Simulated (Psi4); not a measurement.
# SeF2 (SMILES F[Se]F): levels of theory compared

Aim: a comparison of 4 runs (HF/STO-3G, MN12-L/aug-pcseg-0, CAM-B3LYP/aug-cc-pVTZ, CCSD(T)/def2-SVP) of SeF2. 

Program for the calculation: Psi4 1.11.

**1. The system as given**

SeF2: 3 atoms, total charge 0, spin state singlet. SMILES: `F[Se]F`. The shape comes from GFN2-xTB, which is rough for such elements, and wasn't checked as a minimum.

Bond lengths: Se1–F2 1.794 Å, Se1–F3 1.792 Å. Angles: F2–Se1–F3 94.7°.

**2. Energy and gradient at HF/STO-3G (run 1)**

File input.in:

```
memory 1600 mb

molecule mol {
  0 1
  Se     0.004560    -0.007890    -0.809500
  F      1.316670    -0.018700     0.413670
  F     -1.321230     0.026590     0.395840
  units angstrom
  symmetry c1
  no_reorient
  no_com
}

set globals {
  basis STO-3G
  puream true
  e_convergence 1e-09
  d_convergence 1e-08
  scf_type pk
}

e, wfn = gradient("scf", return_wfn=True)
```

Started as:

```bash
$ psi4 input.in input.out -n 1
```

input.out:

```text
[...]
  Running in c1 symmetry.
[...]
  Nuclear repulsion =  196.869732129516507
[...]
  Multiplicity = 1
[...]
  Nalpha       = 26
  Nbeta        = 26
[...]
    Number of basis functions: 28
[...]
   @RHF iter   1: -2569.51818991618256   -2.97887e+00   8.80151e-03 ADIIS/DIIS
[...]
   @RHF iter   9: -2569.54557923775292   -5.00222e-12   5.36513e-09 DIIS
[...]
    Orbital Energies [Eh]
    ---------------------
    Doubly Occupied:
       1A   -455.697201     2A    -58.859113     3A    -53.574311
       4A    -53.573522     5A    -53.571401     6A    -25.936668
       7A    -25.936514     8A     -8.319312     9A     -6.160422
      10A     -6.156001    11A     -6.144467    12A     -1.783489
      13A     -1.781176    14A     -1.768750    15A     -1.764516
      16A     -1.762455    17A     -1.489348    18A     -1.463248
      19A     -0.770595    20A     -0.538441    21A     -0.529589
      22A     -0.528814    23A     -0.501484    24A     -0.458492
      25A     -0.396461    26A     -0.277383
[...]
  @RHF Final Energy: -2569.54557923775292
   => Energetics <=
    Nuclear Repulsion Energy =            196.8697321295165068
    One-Electron Energy =               -3993.3442784283502078
    Two-Electron Energy =                1226.9289670610808116
    Total Energy =                      -2569.5455792377524631
[...]
 Multipole Moments:
 ------------------------------------------------------------------------------------
     Multipole            Electronic (a.u.)      Nuclear  (a.u.)        Total (a.u.)
 ------------------------------------------------------------------------------------
 L = 1.  Multiply by 2.5417464519 to convert [e a0] to [Debye]
 Dipole X            :         -0.2146116            0.2154288            0.0008172
 Dipole Y            :          0.3710606           -0.3727485           -0.0016878
 Dipole Z            :         38.0697090          -38.2431624           -0.1734534
 Magnitude           :                                                    0.1734635
[...]
  -Total Gradient:
     Atom            X                  Y                   Z
    ------   -----------------  -----------------  -----------------
       1       -0.000690277183    -0.000177734091    -0.019651566502
       2        0.017277077837    -0.000198279123     0.010308908403
       3       -0.016586800652     0.000376013213     0.009342658092
[...]
```

It took 1.7 s on 1 thread of Intel Xeon Platinum 8375C at 2.90GHz (Ice Lake), shared host; peak memory 0.19 GiB.

**3. A single-point energy at MN12-L/aug-pcseg-0 (density fitting) (run 2)**

File job.json:

```json
{
 "schema_name": "qcschema_input",
 "schema_version": 1,
 "molecule": {
  "schema_name": "qcschema_molecule",
  "schema_version": 2,
  "symbols": ["Se", "F", "F"],
  "geometry": [0.00861715, -0.01490994, -1.5297333, 2.4881457, -0.03533788, 0.78172301, -2.49676285, 0.05024782, 0.74802919],
  "molecular_charge": 0,
  "molecular_multiplicity": 1
 },
 "driver": "energy",
 "model": {
  "method": "mn12-l",
  "basis": "aug-pcseg-0"
 },
 "keywords": {
  "reference": "rks",
  "scf_type": "disk_df",
  "maxiter": 150,
  "level_shift": 0.3,
  "level_shift_cutoff": 1e-09,
  "d_convergence": 1e-06
 }
}
```

Started as:

```bash
$ psi4 --qcschema job.json -n 1 --memory 1600MB
```

stdout:

```text
[...]
  Running in cs symmetry.
[...]
  Nuclear repulsion =  196.869731916517082
[...]
  Multiplicity = 1
[...]
  Nalpha       = 26
  Nbeta        = 26
[...]
    Number of basis functions: 52
[...]
   @DF-RKS iter   1: -2596.42972380530682   -2.19827e+00   1.91763e-02 ADIIS/DIIS/SHIFT
[...]
   @DF-RKS iter  10: -2596.60469957645228   -5.83759e-09   7.06586e-07 DIIS/SHIFT
[...]
    Orbital Energies [Eh]
    ---------------------
    Doubly Occupied:
       1Ap  -456.374694     2Ap   -56.451521     3Ap   -51.062924
       4Ap   -51.060325     1App  -51.045114     5Ap   -25.267043
       6Ap   -25.266691     7Ap    -7.482477     8Ap    -5.612316
       9Ap    -5.607682     2App   -5.582279    10Ap    -2.016851
      11Ap    -2.013542     3App   -1.993715     4App   -1.990139
      12Ap    -1.985575    13Ap    -1.231197    14Ap    -1.207338
      15Ap    -0.700599    16Ap    -0.498845    17Ap    -0.466179
       5App   -0.445494     6App   -0.411548    18Ap    -0.405963
      19Ap    -0.405025     7App   -0.257536
[...]
  @DF-RKS Final Energy: -2596.60469957645228
   => Energetics <=
    Nuclear Repulsion Energy =            196.8697319165170825
    One-Electron Energy =               -4004.8007238760978908
    Two-Electron Energy =                1317.9018206270018254
    DFT Exchange-Correlation Energy =    -106.5755282438735350
    Empirical Dispersion Energy =           0.0000000000000000
    VV10 Nonlocal Energy =                  0.0000000000000000
    Total Energy =                      -2596.6046995764522762
[...]
 Multipole Moments:
 ------------------------------------------------------------------------------------
     Multipole            Electronic (a.u.)      Nuclear  (a.u.)        Total (a.u.)
 ------------------------------------------------------------------------------------
 L = 1.  Multiply by 2.5417464519 to convert [e a0] to [Debye]
 Dipole X            :         -0.0216154            0.0165478           -0.0050676
 Dipole Y            :         -3.9866627            2.8531050           -1.1335577
 Dipole Z            :          0.0000000            0.0000000            0.0000000
 Magnitude           :                                                    1.1335690
[...]
```

The result, in JSON:

```text
{
 "driver": "energy",
 "model": {
  "method": "mn12-l",
  "basis": "aug-pcseg-0"
 },
 "success": true,
 "return_result": -2596.6046995764523,
 "properties": {
  "calcinfo_nbasis": 52,
  "calcinfo_nmo": 52,
  "calcinfo_nalpha": 26,
  "calcinfo_nbeta": 26,
  "calcinfo_natom": 3,
  "nuclear_repulsion_energy": 196.86973191651708,
  "return_energy": -2596.6046995764523,
  "scf_one_electron_energy": -4004.800723876098,
  "scf_two_electron_energy": 1317.9018206270018,
  "scf_xc_energy": -106.57552824387353,
  "scf_dipole_moment": [-0.005067632767854796, -1.1335576723902143, 0.0],
  "scf_total_energy": -2596.6046995764523,
  "scf_iterations": 10
 }
}
```

Wall time 3.9 s (1 thread of Intel Xeon Platinum 8375C at 2.90GHz (Ice Lake), shared host); peak memory 0.42 GiB.

Run 3 isn't shown in full; the table further down has it.

**4. The energy at CCSD(T)/def2-SVP (run 4)**

File input.in:

```
memory 1.6 GB

molecule {
  0 1
  Se     0.004560    -0.007890    -0.809500
  F      1.316670    -0.018700     0.413670
  F     -1.321230     0.026590     0.395840
  units angstrom
}

set {
  basis       def2-SVP
  scf_type    pk
  freeze_core true
}

energy_value, wavefunction = energy('ccsd(t)', return_wfn=True)
print_variables()
```

Started as:

```bash
$ psi4 input.in input.out -n 1
```

input.out:

```text
[...]
  Running in cs symmetry.
[...]
  Nuclear repulsion =  196.869732129516535
[...]
  Multiplicity = 1
[...]
  Nalpha       = 26
  Nbeta        = 26
[...]
    Number of basis functions: 60
[...]
   @RHF iter   1: -2597.86950782492568   -3.35932e+00   3.12971e-02 ADIIS/DIIS
[...]
   @RHF iter  12: -2598.18661763542468   -1.36424e-12   4.39839e-09 DIIS
[...]
    Orbital Energies [Eh]
    ---------------------
    Doubly Occupied:
       1Ap  -460.933842     2Ap   -60.757240     3Ap   -54.374376
       4Ap   -54.373613     1App  -54.370891     5Ap   -26.305810
       6Ap   -26.305405     7Ap    -9.038111     8Ap    -6.776950
       9Ap    -6.773587     2App   -6.760181    10Ap    -2.772655
      11Ap    -2.770383     3App   -2.753969     4App   -2.750212
      12Ap    -2.746634    13Ap    -1.570243    14Ap    -1.543938
      15Ap    -0.937523    16Ap    -0.696885    17Ap    -0.690938
       5App   -0.690689     6App   -0.663207    18Ap    -0.633282
      19Ap    -0.585119     7App   -0.395561
[...]
  @RHF Final Energy: -2598.18661763542468
   => Energetics <=
    Nuclear Repulsion Energy =            196.8697321295165352
    One-Electron Energy =               -4012.1702103252646339
    Two-Electron Energy =                1217.1138605603230189
    Total Energy =                      -2598.1866176354251365
[...]
 Multipole Moments:
 ------------------------------------------------------------------------------------
     Multipole            Electronic (a.u.)      Nuclear  (a.u.)        Total (a.u.)
 ------------------------------------------------------------------------------------
 L = 1.  Multiply by 2.5417464519 to convert [e a0] to [Debye]
 Dipole X            :         -0.0217534            0.0165478           -0.0052056
 Dipole Y            :         -4.0979586            2.8531050           -1.2448536
 Dipole Z            :          0.0000000            0.0000000            0.0000000
 Magnitude           :                                                    1.2448645
[...]
      * MP2 total energy                      = -2598.795702338647061
[...]
      * CCSD total energy                     = -2598.800621608518668
[...]
      * CCSD(T) total energy                  = -2598.814450037289589
[...]
```

Run time: 4.8 s. Hardware: 1 thread of Intel Xeon Platinum 8375C at 2.90GHz (Ice Lake), shared host; peak memory 0.23 GiB.

**5. Overview of the runs**

```
run                                    level        task  integrals  integral approximation   energy (Eh)  dipole moment (D)  HOMO energy (eV)  LUMO energy (eV)  wall time
  1                                HF/STO-3G    gradient         pk                    none  -2569.545579               0.44             -7.55              7.28      1.7 s
  2     MN12-L/aug-pcseg-0 (density fitting)      energy    disk_df       program's default  -2596.604700               2.88             -7.01                 –      3.9 s
  3  CAM-B3LYP/aug-cc-pVTZ (density fitting)  properties     mem_df       program's default  -2601.410729               2.42             -8.95             -1.93       13 s
  4                         CCSD(T)/def2-SVP      energy         pk                    none  -2598.814450                  –            -10.76              1.13      4.8 s
```

**6. Outcome**

```
                                           quantity           value
                                run 4: total energy  -2598.81445 Eh
         run 4: HOMO energy (Hartree–Fock orbitals)       -10.76 eV
         run 4: LUMO energy (Hartree–Fock orbitals)         1.13 eV
       run 4: HOMO–LUMO gap (Hartree–Fock orbitals)        11.90 eV
run 4: correlation energy (11 core orbitals frozen)      -627.8 mEh
                              run 4: (T) correction      -13.83 mEh
                               run 4: T1 diagnostic           0.014
```

**Reading.** Among the runs that give it from their own density at one geometry, the dipole moment runs from 0.44 D (HF/STO-3G) to 2.88 D (MN12-L/aug-pcseg-0). The two ends differ in method and basis. Totals of different functionals can't be ranked against each other. In run 1 the basis is minimal, so dipoles, gaps and forces are rough. All runs together took 23 s, the longest 13 s.
